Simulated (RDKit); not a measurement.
# SiH2SBrF (SMILES F[SiH](S)Br) at 3 levels

Aim: a comparison of 3 runs (MMFF94, UFF, extended Hückel) of SiH2SBrF. 

The results are computed with RDKit 2026.09.1.

2 further runs of the same task are left out: 2 set aside as unsound or not needed.

**1. The system as given**

The species is SiH2SBrF (6 atoms), meant as a singlet with charge 0. As SMILES, `F[SiH](S)Br`. The coordinates come from a GFN2-xTB relaxation. This is one conformer, not always the lowest.

Bond lengths: F1–Si2 1.601 Å, Si2–S3 2.133 Å, Si2–Br4 2.187 Å, Si2–H5 1.440 Å, S3–H6 1.327 Å. Angles: F1–Si2–S3 107.7°, F1–Si2–Br4 106.8°, S3–Si2–Br4 110.4°, F1–Si2–H5 106.0°, S3–Si2–H5 114.8°, Br4–Si2–H5 110.8°, Si2–S3–H6 94.8°.

**2. The energy at MMFF94 (run 1)**

File mol.sdf:

```

     RDKit          3D

  6  5  0  0  0  0  0  0  0  0999 V2000
   -0.0079   -1.4436   -0.7290 F   0  0  0  0  0  0  0  0  0  0  0  0
   -0.1408    0.1222   -0.4212 Si  0  0  2  0  0  4  0  0  0  0  0  0
    0.3859    0.4272    1.6230 S   0  0  0  0  0  0  0  0  0  0  0  0
   -2.2349    0.6558   -0.7555 Br  0  0  0  0  0  0  0  0  0  0  0  0
    0.7134    0.7877   -1.3700 H   0  0  0  0  0  0  0  0  0  0  0  0
    1.2843   -0.5493    1.6527 H   0  0  0  0  0  0  0  0  0  0  0  0
  2  1  1  0
  3  2  1  0
  4  2  1  0
  2  5  1  6
  6  3  1  0
M  END
$$$$
```

File run.py:

```python
import json
import numpy as np
from rdkit import Chem
from rdkit.Chem import AllChem

mol = Chem.MolFromMolFile("mol.sdf", removeHs=False)
symbols = [a.GetSymbol() for a in mol.GetAtoms()]
start = mol.GetConformer().GetPositions().copy()

props = AllChem.MMFFGetMoleculeProperties(mol, mmffVariant="MMFF94")
ff = AllChem.MMFFGetMoleculeForceField(mol, props)
e = ff.CalcEnergy()
g = np.array(ff.CalcGrad()).reshape(-1, 3)
print(f"MMFF94 energy {e:.5f} kcal/mol, gradient norm {np.linalg.norm(g):.4f} kcal/mol/angstrom")
print("atom  type  charge   gradient")
for i, a in enumerate(symbols):
    print(f"{a:<2}{i + 1:<3} {props.GetMMFFAtomType(i):4d} {props.GetMMFFPartialCharge(i):8.4f}  " + " ".join(f"{c:9.4f}" for c in g[i]))
names = ["Bond", "Angle", "StretchBend", "Oop", "Torsion", "VdW", "Ele"]
terms = []
for name in names:
    for other in names:
        getattr(props, f"SetMMFF{other}Term")(other == name)
    terms.append(AllChem.MMFFGetMoleculeForceField(mol, props).CalcEnergy())
    print(f"{name:<12} {terms[-1]:11.5f} kcal/mol")
json.dump(dict(symbols=symbols, start=start.tolist(), energy=e, gradient=g.tolist(), charges_other=[props.GetMMFFPartialCharge(i) for i in range(len(symbols))], atom_types=[str(props.GetMMFFAtomType(i)) for i in range(len(symbols))], energy_term_names=names, energy_terms=terms), open("results.json", "w"))
```

The run is started by

```sh
$ python run.py
```

Log:

```text
MMFF94 energy -10.72813 kcal/mol, gradient norm 28.1810 kcal/mol/angstrom
atom  type  charge   gradient
F 1     11  -0.4110    -2.4509    4.1947   -1.6591
Si2     19   1.2730     8.5308   13.3379   -6.6460
S 3     15  -0.5100     3.7013   -6.2371    2.3673
Br4     13  -0.3320     6.4896   -4.8281   -0.0247
H 5      5  -0.2000   -11.0011  -11.3514    6.8581
H 6     71   0.1800    -5.2697    4.8840   -0.8956
Bond             0.56852 kcal/mol
Angle            0.72193 kcal/mol
StretchBend     -0.03032 kcal/mol
Oop              0.00000 kcal/mol
Torsion          0.33418 kcal/mol
VdW             -0.02142 kcal/mol
Ele            -12.30101 kcal/mol
```

Run time: 0.18 s. Hardware: 1 thread of Arm Neoverse V2, shared host.

**3. The energy at UFF (run 2)**

File mol.xyz:

```xyz
6

F     -0.007870    -1.443580    -0.729020
Si    -0.140780     0.122170    -0.421230
S      0.385850     0.427160     1.623000
Br    -2.234890     0.655850    -0.755480
H      0.713370     0.787680    -1.369970
H      1.284320    -0.549280     1.652690
```

File run.py:

```python
import json
import numpy as np
from rdkit import Chem
from rdkit.Chem import AllChem
from rdkit.Chem import rdDetermineBonds

m = Chem.MolFromXYZFile("mol.xyz")
rdDetermineBonds.DetermineBonds(m, charge=0)
print("perceived SMILES:", Chem.MolToSmiles(Chem.RemoveHs(m)))
symbols = [a.GetSymbol() for a in m.GetAtoms()]
start = m.GetConformer().GetPositions().copy()

ff = AllChem.UFFGetMoleculeForceField(m)
e = ff.CalcEnergy()
g = np.array(ff.CalcGrad()).reshape(-1, 3)
print(f"UFF energy {e:.5f} kcal/mol, gradient norm {np.linalg.norm(g):.4f} kcal/mol/angstrom")
json.dump(dict(symbols=symbols, start=start.tolist(), energy=e, gradient=g.tolist()), open("results.json", "w"))
```

The run is started by

```sh
$ python run.py
```

Log:

```text
perceived SMILES: F[Si@H](S)Br
UFF energy 5.41367 kcal/mol, gradient norm 82.0064 kcal/mol/angstrom
```

It took 0.18 s on 1 thread of Arm Neoverse V2, shared host.

**4. Energy and one-electron properties at extended Hückel (run 3)**

mol.xyz is that of step 3.

File ff.py:

```python
import json
import numpy as np
from rdkit import Chem
from rdkit.Chem import AllChem
from rdkit.Chem import rdDetermineBonds
from rdkit.Chem import rdEHTTools

molecule = Chem.MolFromXYZFile("mol.xyz")
symbols = [a.GetSymbol() for a in molecule.GetAtoms()]
start = molecule.GetConformer().GetPositions().copy()

ok, res = rdEHTTools.RunMol(molecule, keepOverlapAndHamiltonianMatrices=True)
if not ok:
    raise RuntimeError("the extended Hueckel run failed")
eps = np.array(res.GetOrbitalEnergies())
nel = res.numElectrons
homo = (nel + 1) // 2 - 1
print(f"{res.numOrbitals} orbitals, {nel} valence electrons, sum of one-electron energies {res.totalEnergy:.4f} eV")
for i in range(max(0, homo - 8), min(len(eps), homo + 4)):
    print(f"{i + 1:4d} {eps[i]:10.4f} eV", "(HOMO)" if i == homo else "(LUMO)" if i == homo + 1 else "")
q = np.array(res.GetAtomicCharges())
print("Mulliken charges:", " ".join(f"{a}{i + 1}={c:+.3f}" for i, (a, c) in enumerate(zip(symbols, q))))
op = res.GetReducedOverlapPopulationMatrix()
pairs = [(k, i, op[i * (i + 1) // 2 + k]) for i in range(len(symbols)) for k in range(i) if abs(op[i * (i + 1) // 2 + k]) > 0.1]
print("reduced overlap populations above 0.1")
for k, i, p in pairs:
    print(f"  {symbols[k]}{k + 1}-{symbols[i]}{i + 1} {p:7.3f}")
json.dump(dict(symbols=symbols, start=start.tolist(), energy=res.totalEnergy * 23.060548, homo=eps[homo], lumo=eps[homo + 1] if homo + 1 < len(eps) else None, orbital_energies=eps.round(4).tolist(), charges_mulliken=q.tolist(), bond_orders=[[k + 1, i + 1, round(p, 4)] for k, i, p in pairs], nel=nel), open("results.json", "w"))
```

The run is started by

```sh
$ python ff.py
```

Log:

```text
18 orbitals, 26 valence electrons, sum of one-electron energies -471.0735 eV
   5   -18.2041 eV
   6   -18.1577 eV
   7   -16.8574 eV
   8   -14.4861 eV
   9   -13.6428 eV
  10   -13.0726 eV
  11   -13.0267 eV
  12   -11.7841 eV
  13   -10.9821 eV (HOMO)
  14     1.6116 eV (LUMO)
  15     8.5521 eV
  16     9.9570 eV
Mulliken charges: F1=-0.706 Si2=+1.553 S3=-0.242 Br4=-0.337 H5=-0.246 H6=-0.022
reduced overlap populations above 0.1
  F1-Si2   0.398
  Si2-S3   0.724
  Si2-Br4   0.716
  Si2-H5   0.729
  S3-H6   0.725
```

Wall time 0.18 s (1 thread of Arm Neoverse V2, shared host).

Atomic charges (e):

```csv
atom,Mulliken
F1,-0.706
Si2,+1.553
S3,-0.242
Br4,-0.337
H5,-0.246
H6,-0.022
```

**5. The series**

```csv
run,level,task,energy (Eh),largest force (eV/Å),wall time
1,MMFF94,energy,-0.017096,0.747,0.18 s
2,UFF,energy,0.008627,2.062,0.18 s
3,extended Hückel,properties,-17.311631,–,0.18 s
```

**6. Results**

```
                      quantity         value
run 3: sum of orbital energies  -17.31163 Eh
            run 3: HOMO energy     -10.98 eV
            run 3: LUMO energy       1.61 eV
          run 3: HOMO–LUMO gap      12.59 eV
```

Force-field and semi-empirical energies have zeros of their own, so their totals don't compare. All runs together took 0.54 s, the longest 0.18 s.
